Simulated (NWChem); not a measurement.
**CH5FO2Si (SMILES CO[SiH](O)F): levels of theory compared**

We compute a comparison of 3 runs (HF/STO-3G, HF/3-21G, B3LYP/6-31G*) of CH5FO2Si. 

The results are computed with NWChem 7.3.0.

## Step 1: Starting point

The species is CH5FO2Si (10 atoms), meant as a singlet with charge 0. As SMILES, `CO[SiH](O)F`. The coordinates come from a PBE0-D4/def2-TZVP relaxation. This is one conformer, not always the lowest.

Bond lengths: C1–O2 1.412 Å, O2–Si3 1.623 Å, Si3–O4 1.619 Å, Si3–F5 1.595 Å, C1–H6 1.095 Å, C1–H7 1.094 Å, C1–H8 1.091 Å, Si3–H9 1.471 Å, O4–H10 0.958 Å. Some angles: C1–O2–Si3 125.5°, O2–Si3–O4 108.8°, O2–Si3–F5 107.9°, O4–Si3–F5 111.4°, O2–C1–H6 111.2°, O2–C1–H7 111.3°, O2–C1–H8 108.1°, O2–Si3–H9 114.0°, O4–Si3–H9 108.0°, F5–Si3–H9 106.8°.

## Step 2: Energy and gradient at HF/STO-3G (run 1)

The input, run.py:

```python
from ase import Atoms
from ase.calculators.nwchem import NWChem

atoms = Atoms('COSiOFHHHHH', positions=[
    [-1.550700, 0.308900, -0.318800],
    [-0.455700, -0.500500, 0.056700],
    [1.106900, -0.069800, -0.026500],
    [1.998600, -1.188900, 0.731400],
    [1.258900, 1.360100, 0.664200],
    [-1.539500, 0.516600, -1.393800],
    [-1.548300, 1.258000, 0.224900],
    [-2.467800, -0.231000, -0.080400],
    [1.617100, 0.065000, -1.399200],
    [1.663300, -1.569600, 1.544600],
])

calc = NWChem(
    label='input',
    theory='scf',
    memory='2200 mb',
    basis='STO-3G',
    basispar='spherical bse',
    scf={'nopen': '0', 'rhf': None, 'thresh': '1e-08', 'maxiter': '80'},
)
atoms.calc = calc

forces = atoms.get_forces()
print("Total energy (eV):", round(atoms.get_potential_energy(), 6))
print("forces (eV/A):")
for s, f in zip(atoms.symbols, forces):
    print(f"{s:2s} {f[0]:10.5f} {f[1]:10.5f} {f[2]:10.5f}")
print("dipole (e A):", atoms.get_dipole_moment().round(4))
```

Launch:

```
export ASE_NWCHEM_COMMAND="nwchem PREFIX.nwi > PREFIX.nwo"
python run.py
```

The program printed:

```text
Total energy (eV): -15556.627851
forces (eV/A):
C     0.86363   -0.02005   -0.03060
O    -0.92159   -1.09133    0.42043
Si    0.62205    1.24765   -1.86729
O     1.37302   -0.30864   -0.88276
F     0.04073    0.17340    0.30360
H    -0.20281    0.18275   -0.07760
H    -0.23582    0.20451   -0.07122
H    -0.18666    0.04885   -0.00566
H    -0.48558   -0.28884    1.21701
H    -0.86698   -0.14830    0.99414
dipole (e A): [-0.2171  0.0256 -0.0155]
```

The calculator wrote input.nwi:

```
title "input"

permanent_dir input

scratch_dir input

start input

geometry units angstrom nocenter noautosym noautoz
  C  -1.5507000000000000e+00 3.0890000000000001e-01 -3.1879999999999997e-01
  O  -4.5569999999999999e-01 -5.0049999999999994e-01 5.6700000000000000e-02
  Si 1.1069000000000000e+00 -6.9800000000000001e-02 -2.6499999999999999e-02
  O  1.9985999999999999e+00 -1.1889000000000001e+00 7.3140000000000005e-01
  F  1.2588999999999999e+00 1.3601000000000001e+00 6.6420000000000001e-01
  H  -1.5395000000000001e+00 5.1659999999999995e-01 -1.3937999999999999e+00
  H  -1.5483000000000000e+00 1.2580000000000000e+00 2.2489999999999999e-01
  H  -2.4678000000000000e+00 -2.3100000000000001e-01 -8.0399999999999999e-02
  H  1.6171000000000000e+00 6.5000000000000002e-02 -1.3992000000000000e+00
  H  1.6633000000000000e+00 -1.5696000000000001e+00 1.5446000000000000e+00
end

memory 2200 mb

basis spherical bse noprint
   * library STO-3G
end

scf
  nopen 0
  rhf
  thresh 1e-08
  maxiter 80
end

task scf gradient
```

input.nwo, shortened:

```text
[...]
      One-electron energy =  -1314.925904429131
[... 1 line left out ...]
 Nuclear repulsion energy =    260.081575704649
[... 42 lines left out ...]
                       ROHF Final Molecular Orbital Analysis
[... 224 lines left out ...]
     1   1 0 0     -0.410347      0.000000     52.138485
[...]
  wavefunction    =   RHF
                         RHF ENERGY GRADIENTS
    atom               coordinates                        gradient
                 x          y          z           x          y          z
   1 C      -2.930398   0.583736  -0.602445   -0.016795   0.000390   0.000595
   2 O      -0.861148  -0.945808   0.107147    0.017922   0.021223  -0.008176
   3 Si      2.091738  -0.131903  -0.050078   -0.012097  -0.024263   0.036313
[... 6 lines of this table left out ...]
  10 H       3.143181  -2.966114   2.918871    0.016860   0.002884  -0.019333
[...]
```

Wall time 4.2 s (1 thread of Intel Xeon Platinum 8488C (Sapphire Rapids), shared host); peak memory 0.099 GiB.

## Step 3: Energy and gradient at HF/3-21G (run 2)

The input, input.nw:

```
start input
memory 2200 mb

geometry units au noautosym nocenter noautoz
C   -2.93039830   0.58373640  -0.60244469
O   -0.86114819  -0.94580793   0.10714747
Si   2.09173785  -0.13190288  -0.05007774
O    3.77680663  -2.24669539   1.38214569
F    2.37897622   2.57021650   1.25515609
H   -2.90923337   0.97623252  -2.63390027
H   -2.92586296   2.37727546   0.42499941
H   -4.66346613  -0.43652673  -0.15193398
H    3.05587612   0.12283220  -2.64410479
H    3.14318146  -2.96611413   2.91887097
end

basis spherical bse
* library 3-21G
end

scf
thresh 1e-08
maxiter 80
end

task scf gradient
```

Launch:

```
nwchem input.nw > input.out
```

The program printed:

```text
[...]
  functions       =    59
[...]
  wavefunction    = RHF
[...]
         Total SCF energy =   -575.906675303577
      One-electron energy =  -1315.364360842295
      Two-electron energy =    479.376128455343
 Nuclear repulsion energy =    260.081557083375
        Time for solution =      2.0s
[...]
                         RHF ENERGY GRADIENTS
    atom               coordinates                        gradient
                 x          y          z           x          y          z
   1 C      -2.930398   0.583736  -0.602445    0.027051  -0.008257   0.004156
   2 O      -0.861148  -0.945808   0.107147    0.004623   0.005239  -0.005625
   3 Si      2.091738  -0.131903  -0.050078   -0.019753  -0.000183   0.038137
   4 O       3.776807  -2.246695   1.382146   -0.003811   0.009157  -0.014899
   5 F       2.378976   2.570217   1.255156    0.001126  -0.016893  -0.012239
   6 H      -2.909233   0.976233  -2.633900    0.000033   0.000688  -0.006728
   7 H      -2.925863   2.377275   0.424999    0.000163   0.005789   0.004030
   8 H      -4.663466  -0.436527  -0.151934   -0.006740  -0.004934   0.002301
   9 H       3.055876   0.122832  -2.644105    0.003376   0.000548  -0.003582
  10 H       3.143181  -2.966114   2.918871   -0.006067   0.008846  -0.005552
[...]
```

Run time: 3.6 s. Hardware: 1 thread of Intel Xeon Platinum 8488C (Sapphire Rapids), shared host; peak memory 0.098 GiB.

## Step 4: Energy and gradient at B3LYP/6-31G(d) (Cartesian functions) (run 3)

The input, run.py:

```python
from ase import Atoms
from ase.calculators.nwchem import NWChem

system = Atoms('COSiOFHHHHH', positions=[
    [-1.550700, 0.308900, -0.318800],
    [-0.455700, -0.500500, 0.056700],
    [1.106900, -0.069800, -0.026500],
    [1.998600, -1.188900, 0.731400],
    [1.258900, 1.360100, 0.664200],
    [-1.539500, 0.516600, -1.393800],
    [-1.548300, 1.258000, 0.224900],
    [-2.467800, -0.231000, -0.080400],
    [1.617100, 0.065000, -1.399200],
    [1.663300, -1.569600, 1.544600],
])

calc = NWChem(
    label='job',
    theory='dft',
    memory='2200 mb',
    basis='6-31G*',
    dft={'xc': 'b3lyp', 'mult': '1', 'grid': 'xfine', 'convergence': 'energy 1e-08', 'iterations': '100', 'mulliken': None},
)
system.calc = calc

forces = system.get_forces()
print("Total energy (eV):", round(system.get_potential_energy(), 6))
print("forces (eV/A):")
for s, f in zip(system.symbols, forces):
    print(f"{s:2s} {f[0]:10.5f} {f[1]:10.5f} {f[2]:10.5f}")
print("dipole (e A):", system.get_dipole_moment().round(4))
```

Launch:

```
export ASE_NWCHEM_COMMAND="nwchem PREFIX.nwi > PREFIX.nwo"
python run.py
```

The program printed:

```text
Total energy (eV): -15810.725841
forces (eV/A):
C    -0.18640    0.13467   -0.04566
O    -0.31902   -0.41071    0.13514
Si    0.19386    0.19710   -0.51828
O     0.55294   -0.33003   -0.08850
F     0.03291    0.52929    0.26703
H    -0.00751    0.02720   -0.10886
H    -0.01116    0.09600    0.04638
H    -0.09924   -0.03929    0.01430
H     0.02813   -0.05307   -0.05327
H    -0.18450   -0.15123    0.35173
dipole (e A): [-0.3732 -0.0485  0.0446]
```

The calculator wrote job.nwi:

```
title "job"

permanent_dir job

scratch_dir job

start job

geometry units angstrom nocenter noautosym noautoz
  C  -1.5507000000000000e+00 3.0890000000000001e-01 -3.1879999999999997e-01
  O  -4.5569999999999999e-01 -5.0049999999999994e-01 5.6700000000000000e-02
  Si 1.1069000000000000e+00 -6.9800000000000001e-02 -2.6499999999999999e-02
  O  1.9985999999999999e+00 -1.1889000000000001e+00 7.3140000000000005e-01
  F  1.2588999999999999e+00 1.3601000000000001e+00 6.6420000000000001e-01
  H  -1.5395000000000001e+00 5.1659999999999995e-01 -1.3937999999999999e+00
  H  -1.5483000000000000e+00 1.2580000000000000e+00 2.2489999999999999e-01
  H  -2.4678000000000000e+00 -2.3100000000000001e-01 -8.0399999999999999e-02
  H  1.6171000000000000e+00 6.5000000000000002e-02 -1.3992000000000000e+00
  H  1.6633000000000000e+00 -1.5696000000000001e+00 1.5446000000000000e+00
end

memory 2200 mb

basis noprint
   * library 6-31G*
end

dft
  xc b3lyp
  mult 1
  grid xfine
  convergence energy 1e-08
  iterations 100
  mulliken
end

task dft gradient
```

job.nwo, shortened:

```text
[...]
         Total DFT energy =     -581.033462487521
[...]
  wavefunction    = closed shell
                         DFT ENERGY GRADIENTS
    atom               coordinates                        gradient
                 x          y          z           x          y          z
   1 C      -2.930398   0.583736  -0.602445    0.003625  -0.002619   0.000888
   2 O      -0.861148  -0.945808   0.107147    0.006204   0.007987  -0.002628
   3 Si      2.091738  -0.131903  -0.050078   -0.003770  -0.003833   0.010079
[... 6 lines of this table left out ...]
  10 H       3.143181  -2.966114   2.918871    0.003588   0.002941  -0.006840
[...]
```

Run time: 46 s. Hardware: 1 thread of Intel Xeon Platinum 8488C (Sapphire Rapids), shared host; peak memory 0.15 GiB.

## Step 5: The series

```tsv
run	level	Cartesian functions	iteration cap	energy (Eh)	dipole moment (D)	HOMO energy (eV)	LUMO energy (eV)	wall time
1	HF/STO-3G	no	80	-571.695534	1.05	-9.22	12.44	4.2 s
2	HF/3-21G	no	80	-575.906675	2.27	-12.51	6.01	3.6 s
3	B3LYP/6-31G* (Cartesian functions)	yes	100	-581.033462	1.82	-8.19	1.26	46 s
```

## Step 6: What came out

| quantity | value |
| --- | --- |
| run 3: total energy | -581.03346 Eh |
| run 3: dipole moment | 1.82 D |
| run 3: HOMO energy | -8.19 eV |
| run 3: LUMO energy | 1.26 eV |
| run 3: HOMO–LUMO gap | 9.45 eV |
| run 3: largest force on an atom | 0.650 eV/Å |

The dipole moment (its size) runs from 1.05 D (HF/STO-3G) to 2.27 D (HF/3-21G). The HOMO–LUMO gap runs from 9.45 eV (B3LYP/6-31G*) to 21.65 eV (HF/STO-3G). The two ends differ in method and basis. In run 1 the basis is minimal, so the values are rough. All runs together took 54 s, the longest 46 s.
